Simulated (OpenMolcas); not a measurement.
**C2H6Cl2Si (dichlorodimethylsilane): a chain of runs**

Aim: the energy (HF/ANO-RCC-MB), then a single-point energy (CASSCF(2,2)/ANO-RCC-VDZP), then an energy scan (CASPT2(2,2)/ANO-RCC-VDZP), then an energy scan (SC-NEVPT2(2,2)/ANO-RCC-VDZP), then the energy along one coordinate (MC-PDFT[tPBE](2,2)/ANO-RCC-VDZP) of C2H6Cl2Si (dichlorodimethylsilane). 

The results are computed with OpenMolcas 26.06.

### Step 1. The molecule

The species is C2H6Cl2Si (11 atoms), meant as a singlet with charge 0. As SMILES, `C[Si](C)(Cl)Cl`. The coordinates come from a PBE0-D4/def2-TZVP relaxation.

Bond lengths: C1–Si2 1.851 Å, Si2–C3 1.851 Å, Si2–Cl4 2.058 Å, Si2–Cl5 2.058 Å, C1–H6 1.093 Å, C1–H7 1.091 Å, C1–H8 1.093 Å, C3–H9 1.093 Å, C3–H10 1.091 Å, C3–H11 1.093 Å. Some angles: C1–Si2–C3 114.5°, C1–Si2–Cl4 108.6°, C1–Si2–Cl5 108.6°, C3–Si2–Cl4 108.6°, C3–Si2–Cl5 108.6°, Cl4–Si2–Cl5 107.7°, Si2–C1–H6 110.3°, Si2–C1–H7 110.5°, Si2–C1–H8 110.3°, Si2–C3–H9 110.3°.

### Step 2. A single-point energy at HF/ANO-RCC-MB (DKH2) (run 1)

File mol.xyz:

```xyz
11

C     -1.474780     0.260330     0.569630
Si     0.049440     0.400780    -0.470390
C      1.413930    -0.753620     0.009340
Cl    -0.457830     0.039560    -2.432040
Cl     0.750400     2.332220    -0.351670
H     -1.240880     0.476080     1.614990
H     -2.234960     0.966850     0.231850
H     -1.886320    -0.749770     0.503510
H      1.724400    -0.565080     1.039920
H      2.278000    -0.616910    -0.643230
H      1.078600    -1.790430    -0.071900
```

File step1.input:

```
&gateway
coord = mol.xyz
basis = ANO-RCC-MB
group = NoSym
&seward
&scf
prorbitals = 0
&localisation
occupied
freeze
pipek-mezey
&localisation
fileorb = $Project.LocOrb
virtual
pipek-mezey
```

Command:

```console
$ export MOLCAS_MEM=1860
$ pymolcas step1.input > step1.log
```

The log of the run, cut to the lines that bear on the results:

```text
--- Start Module: gateway ---
[...]
--- Stop Module: gateway /rc=_RC_ALL_IS_WELL_ ---
[...]
      Basis functions           43
[...]
       Convergence after   8 Iterations
[...]
::    Total SCF energy                              -1290.5095585740
[...]
      Total spin, S                                     0.0000000000
[...]
      Total electronic charge=   66.000000
      Total            charge=   -0.000000
[...]
      Dipole Moment (debye):
      Origin of the operator (angstrom)=    0.0828    0.6716   -0.7882
                   X= -2.7790E-01               Y= -2.2530E+00               Z=  2.6443E+00           Total=  3.4850E+00
      Quadrupole Moment (debye*angstrom):
[...]
--- Start Module: localisation ---
[...]
--- Stop Module: localisation /rc=_RC_ALL_IS_WELL_ ---
--- Start Module: localisation ---
[...]
--- Stop Module: localisation /rc=_RC_ALL_IS_WELL_ ---
[...]
```

Run time: 4.2 s. Hardware: 1 thread of Arm Neoverse V2, shared host; peak memory 0.39 GiB.

### Step 3. A single-point energy at CASSCF(2,2)/ANO-RCC-VDZP (DKH2, RICD fitting) (run 2)

mol.xyz is that of step 2.

File step2.input:

```
>>> EXPORT MOLCAS_PRINT=2

&GATEWAY
  Coord
  mol.xyz
  Basis
  ANO-RCC-MB
  Group
  NoSym

&SEWARD

&RASSCF
  FileOrb
  $CurrDir/step1.LocOrb
  Alter
  2
  1 26 33
  1 34 39
  Spin
  1
  Nactel
  2 0 0
  Inactive
  32
  Ras2
  2
  OrbListing
  Nothing
>>> COPY $Project.RunFile RUNFIL1
>>> COPY $Project.RasOrb INPORB

&GATEWAY
  Coord
  mol.xyz
  Basis
  ANO-RCC-VDZP
  Group
  NoSym
  RICD

&SEWARD
>>> COPY $Project.RunFile RUNFIL2

&EXPBAS

&RASSCF
  FileOrb
  $Project.ExpOrb
  Spin
  1
  Nactel
  2 0 0
  Inactive
  32
  Ras2
  2
  OrbListing
  Nothing
  OrbAppear
  Compact
```

Command:

```console
$ export MOLCAS_MEM=1860
$ pymolcas step2.input > step2.log
```

The log of the run, cut to the lines that bear on the results:

```text
--- Start Module: gateway ---
[...]
      Basis functions           43
[...]
      Number of active orbitals                  2
[...]
      Spin quantum number                      0.0
[...]
      Active orbitals                            2
[...]
      Number of CSFs                             3
[...]
      Number of root(s) required                 1
[...]
      Convergence after 10 iterations
[...]
      printout of CI-coefficients larger than  0.05 for root  1
      energy=   -1290.523743
      conf/sym  11     Coeff  Weight
             1  20   0.99555 0.99113
             3  02  -0.09419 0.00887
      Natural orbitals and occupation numbers for root  1
      sym 1:   1.982255   0.017745
      ************************************************************************************************************************
      *                                                    Final results                                                     *
[...]
::    RASSCF root number  1 Total energy:  -1290.52374322
[...]
      Basis functions          112
[...]
      Convergence after 13 iterations
[...]
::    RASSCF root number  1 Total energy:  -1290.84637413
[...]
      Total electronic charge=   66.000000
      Total            charge=   -0.000000
[...]
```

Run time: 15 s. Hardware: 1 thread of Arm Neoverse V2, shared host; peak memory 0.39 GiB.

### Step 4. The energy along one coordinate at CASPT2(2,2)/ANO-RCC-VDZP (DKH2, RICD fitting, ipea shift 0.25 Eh, pt2 variant SS) (run 3)

File step3.inp:

```
>>> COPY $CurrDir/step2.RasOrb $Project.RasOrb
>>> ForEach K in (1, 2, 3, 4, 5, 6, 7, 8, 9)
&GATEWAY
Coord=$CurrDir/point$K.xyz
Basis=ANO-RCC-VDZP
Group=NoSym
RICD
&SEWARD
&RASSCF
FileOrb=$Project.RasOrb
Spin=1
Nactel=2 0 0
Inactive=32
Ras2=2
OrbListing=Nothing
OrbAppear=Compact
&CASPT2
Imaginary=0.2
Frozen=17
>>> EndDo
```

Command:

```console
$ export MOLCAS_MEM=1860
$ pymolcas step3.inp > step3.log
```

The log of the run:

```text
--- Start Module: gateway ---

                                              &GATEWAY

                       available to each process: 1.9 GB of memory, 1 thread

++    Symmetry information:
      ---------------------

                    Character Table for C1

                             E
                    a        1  x, y, xy, Rz, z, xz, Ry, yz, Rx, I
--

++    Basis set information:
      ----------------------

      Basis set label: C.ANO-RCC...3S2P1D.

      Electronic valence basis set:
      ------------------
      Associated Effective Charge   6.000000 au
      Associated Actual Charge      6.000000 au
      Nuclear Model: Point charge

      Shell  nPrim  nBasis  Cartesian Spherical Contaminant
         s      14       3        X
         p       9       2        X
         d       4       1                 X

      Basis set label: SI.ANO-RCC...4S3P1D.

      Electronic valence basis set:
      ------------------
      Associated Effective Charge  14.000000 au
      Associated Actual Charge     14.000000 au
      Nuclear Model: Point charge

      Shell  nPrim  nBasis  Cartesian Spherical Contaminant
         s      17       4        X
         p      12       3        X
         d       5       1                 X

      Basis set label: C.ANO-RCC...3S2P1D.

      Electronic valence basis set:
      ------------------
      Associated Effective Charge   6.000000 au
      Associated Actual Charge      6.000000 au
      Nuclear Model: Point charge

      Shell  nPrim  nBasis  Cartesian Spherical Contaminant
         s      14       3        X
         p       9       2        X
         d       4       1                 X

      Basis set label: CL.ANO-RCC...4S3P1D.

      Electronic valence basis set:
      ------------------
      Associated Effective Charge  17.000000 au
      Associated Actual Charge     17.000000 au
      Nuclear Model: Point charge

      Shell  nPrim  nBasis  Cartesian Spherical Contaminant
         s      17       4        X
         p      12       3        X
         d       5       1                 X

      Basis set label: H.ANO-RCC...2S1P.

      Electronic valence basis set:
      ------------------
      Associated Effective Charge   1.000000 au
      Associated Actual Charge      1.000000 au
      Nuclear Model: Point charge

      Shell  nPrim  nBasis  Cartesian Spherical Contaminant
         s       8       2        X
         p       4       1        X
--

++    Molecular structure info:
      -------------------------

                    ************************************************
                    **** Cartesian Coordinates / bohr, angstrom ****
                    ************************************************

     Center  Label                x              y              z                     x              y              z
        1      C1              -2.742548       0.532890       1.274798             -1.451294       0.281993       0.674594
        2      SI2              0.137810       0.798302      -0.690555              0.072926       0.422443      -0.365426
        3      C3               2.716323      -1.383198       0.216003              1.437416      -0.731957       0.114304
[... 7 lines of this table left out ...]
       11      H11              2.082641      -3.342485       0.062482              1.102086      -1.768767       0.033064

                    ***************************************
                    *    InterNuclear Distances / bohr    *
                    ***************************************

               1 C1            2 SI2           3 C3            4 CL4           5 CL5           6 H6
    1 C1       0.000000
    2 SI2      3.497073        0.000000
    3 C3       5.881472        3.497072        0.000000
    4 CL4      6.003547        3.889290        6.003549        0.000000
[... 6 lines of this table left out ...]
   11 H11      6.306401        4.636329        2.064928        6.346707        7.833189        6.821707

               7 H7            8 H8            9 H9           10 H10          11 H11
    7 H7       0.000000
    8 H8       3.349741        0.000000
    9 H9       8.166660        6.906980        0.000000
   10 H10      9.188203        8.166203        3.349751        0.000000
   11 H11      8.166271        6.036727        3.356424        3.349737        0.000000

                    *******************************************
                    *    InterNuclear Distances / angstrom    *
                    *******************************************

               1 C1            2 SI2           3 C3            4 CL4           5 CL5           6 H6
    1 C1       0.000000
    2 SI2      1.850571        0.000000
    3 C3       3.112341        1.850571        0.000000
    4 CL4      3.176940        2.058124        3.176941        0.000000
[... 6 lines of this table left out ...]
   11 H11      3.337203        2.453440        1.092713        3.358533        4.145145        3.609892

               7 H7            8 H8            9 H9           10 H10          11 H11
    7 H7       0.000000
    8 H8       1.772606        0.000000
    9 H9       4.321611        3.655016        0.000000
   10 H10      4.862188        4.321368        1.772612        0.000000
   11 H11      4.321405        3.194498        1.776143        1.772605        0.000000

[... 156 lines left out ...]
      Convergence after 11 iterations
[... 12 lines left out ...]
      conf/sym  11     Coeff  Weight
[... 14 lines left out ...]
      RASSCF energy for state  1                  -1290.83520011
[... 42 lines left out ...]
      Dipole Moment (debye):
[... 126 lines left out ...]
      Imaginary shift                            0.20
[... 51 lines left out ...]
      Total energy:           -1291.5007343642
[... 309 lines left out ...]
                                         RASSCF iterations: Energy and convergence statistics
[... 22 lines left out ...]
      energy=   -1290.846379
[... 11 lines left out ...]
++    Final optimization conditions:
[... 17 lines left out ...]
      Von Neumann Entropy (Root   1) =  0.07043
[... 113 lines left out ...]
 ###    WARNING: User changed nr of frozen orbitals.                         ###
[... 89 lines left out ...]
      Reference energy:       -1290.8463787790
[... 244 lines left out ...]
      Nuclear repulsion energy =  364.17241224
[... 90 lines left out ...]
      printout of CI-coefficients larger than  0.05 for root  1
[... 9 lines left out ...]
      *                                                    Final results                                                     *
[... 19 lines left out ...]
::    RASSCF root number  1 Total energy:  -1290.84213793
[... 102 lines left out ...]
      Spin density orbitals for root   1 are written to the SPDORB.1 file
[... 98 lines left out ...]
  FINAL CASPT2 RESULT:
[... 25 lines left out ...]
::    CASPT2 Root  1     Total energy:  -1291.50592850
[... 309 lines left out ...]
      Note: transformation to natural orbitals
[... 8 lines left out ...]
      Natural orbitals and occupation numbers for root  1
[... 20 lines left out ...]
      Final state energy(ies):
[... 104 lines left out ...]
      Natural orbitals for root   1 are written to the RASORB.1 file
[... 72 lines left out ...]
 Compute H0 matrices for state    1
[... 34 lines left out ...]
      Reference weight:           0.79265
[... 318 lines left out ...]
      Convergence after 12 iterations
[... 12 lines left out ...]
      conf/sym  11     Coeff  Weight
[... 14 lines left out ...]
      RASSCF energy for state  1                  -1290.78869514
[... 42 lines left out ...]
      Dipole Moment (debye):
[... 126 lines left out ...]
      Imaginary shift                            0.20
[... 49 lines left out ...]
      Total energy:           -1291.4488065794
[... 307 lines left out ...]
                                         RASSCF iterations: Energy and convergence statistics
[... 22 lines left out ...]
      energy=   -1290.750029
[... 11 lines left out ...]
++    Final optimization conditions:
[... 17 lines left out ...]
      Von Neumann Entropy (Root   1) =  0.38086
[... 113 lines left out ...]
 ###    WARNING: User changed nr of frozen orbitals.                         ###
[... 87 lines left out ...]
      Reference energy:       -1290.7500289718
[... 242 lines left out ...]
      Nuclear repulsion energy =  361.25937192
[... 90 lines left out ...]
      printout of CI-coefficients larger than  0.05 for root  1
[... 9 lines left out ...]
      *                                                    Final results                                                     *
[... 19 lines left out ...]
::    RASSCF root number  1 Total energy:  -1290.71716068
[... 102 lines left out ...]
      Spin density orbitals for root   1 are written to the SPDORB.1 file
[... 96 lines left out ...]
  FINAL CASPT2 RESULT:
[... 25 lines left out ...]
::    CASPT2 Root  1     Total energy:  -1291.37188304
[... 306 lines left out ...]
      Note: transformation to natural orbitals
[... 8 lines left out ...]
      Natural orbitals and occupation numbers for root  1
[... 20 lines left out ...]
      Final state energy(ies):
[... 104 lines left out ...]
      Natural orbitals for root   1 are written to the RASORB.1 file
[... 72 lines left out ...]
 Compute H0 matrices for state    1
[... 32 lines left out ...]
      Reference weight:           0.79332
[... 316 lines left out ...]
      Convergence after  9 iterations
[... 12 lines left out ...]
      conf/sym  11     Coeff  Weight
[... 14 lines left out ...]
      RASSCF energy for state  1                  -1290.68470198
[... 42 lines left out ...]
      Dipole Moment (debye):
[... 49 lines left out ...]
      NBO located      0.999 non-bonded electrons on atom SI2
      NBO located      0.998 non-bonded electrons on atom SI2
      NBO located      0.987 non-bonded electrons on atom C3
      NBO located      1.010 non-bonded electrons on atom CL4
      NBO located      0.998 non-bonded electrons on atom CL4
      NBO located      1.000 non-bonded electrons on atom CL4
      NBO located      1.000 non-bonded electrons on atom CL4
      NBO located      1.000 non-bonded electrons on atom CL4
      NBO located      1.000 non-bonded electrons on atom CL4
      NBO located      1.000 non-bonded electrons on atom CL4
      NBO located      0.987 non-bonded electrons on atom CL5
      NBO located      1.000 non-bonded electrons on atom CL5
      NBO located      1.000 non-bonded electrons on atom CL5
      NBO located      1.000 non-bonded electrons on atom CL5
      NBO located      1.000 non-bonded electrons on atom CL5
      NBO located      1.000 non-bonded electrons on atom CL5
      The remaining   14.874 electrons are to be considered as diffuse
--

--

      Average orbitals are written to the RASORB file
      Natural orbitals for root   1 are written to the RASORB.1 file
      Spin density orbitals for root   1 are written to the SPDORB.1 file

--- Stop Module: rasscf /rc=_RC_ALL_IS_WELL_ ---
--- Module rasscf spent 4 seconds ---

--- Start Module: caspt2 ---

                                              &CASPT2

                       available to each process: 1.9 GB of memory, 1 thread

 ###############################################################################
 ###    WARNING: User changed nr of frozen orbitals.                         ###
 ###############################################################################

++    Wave function specifications:
      -----------------------------

      Number of closed shell electrons          30
      Number of electrons in active shells       2
      Max number of holes in RAS1 space          0
      Max number of electrons in RAS3 space      0
      Number of inactive orbitals               15
      Number of active orbitals                  2
      Number of secondary orbitals              78
      Spin quantum number                      0.0
      State symmetry                             1
      Number of CSFs                             3
      Number of CASSCF root(s) available         1
      CASPT2 state passed to geometry opt.       1
      A file JOBMIX will be created
      This is a CASSCF or RASSCF reference function
--

++    Orbital specifications:
      -----------------------

      Symmetry species                           1
                                                 a
      Frozen orbitals                           17
      Inactive orbitals                         15
      Active orbitals                            2
      Secondary orbitals                        78
      Deleted orbitals                           0
      Number of basis functions                112
--

++    CASPT2 specifications:
      ----------------------

      Type of calculation                        SS-CASPT2
      Fock operator                              state-specific
      IPEA shift                                 0.25
      Real shift                                 0.00
      Imaginary shift                            0.20
      The input orbitals will be transformed to quasi-canonical
--

--------------------------------------------------------------------------------
 Estimated memory requirements:
  POLY3 :                   250070
  RHS:                     1025540
  SIGMA :                   989440
  PRPCTL:                        0
 Available workspace:    232482498

++ CASPT2 computation for group   1

********************************************************************************
 Multi-State initialization phase begins for group   1
--------------------------------------------------------------------------------
********************************************************************************
 Compute H0 matrices for state    1
--------------------------------------------------------------------------------
--------------------------------------------------------------------------------
 H0 matrices have been computed.

********************************************************************************
  CASPT2 EQUATION SOLUTION
--------------------------------------------------------------------------------

  Total nr of CASPT2 parameters:
   Before reduction:      925470
   After  reduction:      910722

 Variance of |WF0>:       1.7789487709

 The contributions to the second order correlation energy in atomic units.
-----------------------------------------------------------------------------------------------------------------------------
  IT.      VJTU        VJTI        ATVX        AIVX        VJAI        BVAT        BJAT        BJAI        TOTAL       RNORM
-----------------------------------------------------------------------------------------------------------------------------
   1    -0.000000   -0.000053   -0.000000   -0.006109   -0.008299   -0.000218   -0.034442   -0.595688   -0.644808    0.001206
   2    -0.000000   -0.000054   -0.000000   -0.006151   -0.008305   -0.000218   -0.034474   -0.595703   -0.644904    0.000130
   3    -0.000000   -0.000054   -0.000000   -0.006151   -0.008304   -0.000218   -0.034474   -0.595701   -0.644903    0.000018
   4    -0.000000   -0.000054   -0.000000   -0.006151   -0.008304   -0.000218   -0.034473   -0.595701   -0.644901    0.000002
-----------------------------------------------------------------------------------------------------------------------------

  FINAL CASPT2 RESULT:

      Reference energy:       -1290.6847019760
      E2 (Non-variational):      -0.6449013495
      Shift correction:          -0.0045701180
      E2 (Variational):          -0.6494714675
      Total energy:           -1291.3341734435
      Residual norm:              0.0000002550
      Reference weight:           0.79431

      Contributions to the CASPT2 correlation energy
      Active & Virtual Only:         -0.0002177163
      One Inactive Excited:          -0.0406245721
      Two Inactive Excited:          -0.6040590610

++ Denominators, etc.
--------------------------------------------------------------------------------------------------------------
 Report on small energy denominators, large coefficients, and large energy contributions.
CASE  SYMM ACTIVE-MIX  NON-ACTIVE INDICES          DENOMINATOR     RHS VALUE       COEFFICIENT     CONTRIBUTION
--

   (Skipping property calculation,
    use PROP keyword to activate)
--

  Total CASPT2 energies:
::    CASPT2 Root  1     Total energy:  -1291.33417344

  A NEW JOBIPH FILE NAMED 'JOBMIX' IS PREPARED.
********************************************************************************
--- Stop Module: caspt2 /rc=_RC_ALL_IS_WELL_ ---
--- Module caspt2 spent 1 second ---

>>> END FOREACH

.##################.
.# Happy landing! #.
.##################.

    Timing: Wall=103.26 User=96.24 System=5.39
```

Run time: 1.7 min. Hardware: 1 thread of Arm Neoverse V2, shared host; peak memory 0.1 GiB.

The scan, from its lowest point:

| H6–C1 (Å) | energy (kJ/mol) |
| --- | --- |
| 0.983 | 27.2 |
| 1.093 | 0.0 |
| 1.202 | 13.6 |
| 1.366 | 69.6 |
| 1.584 | 163.5 |
| 1.858 | 271.9 |
| 2.185 | 365.5 |
| 2.623 | 432.8 |
| 3.278 | 464.5 |

(Part 1 of 3 ends here.)
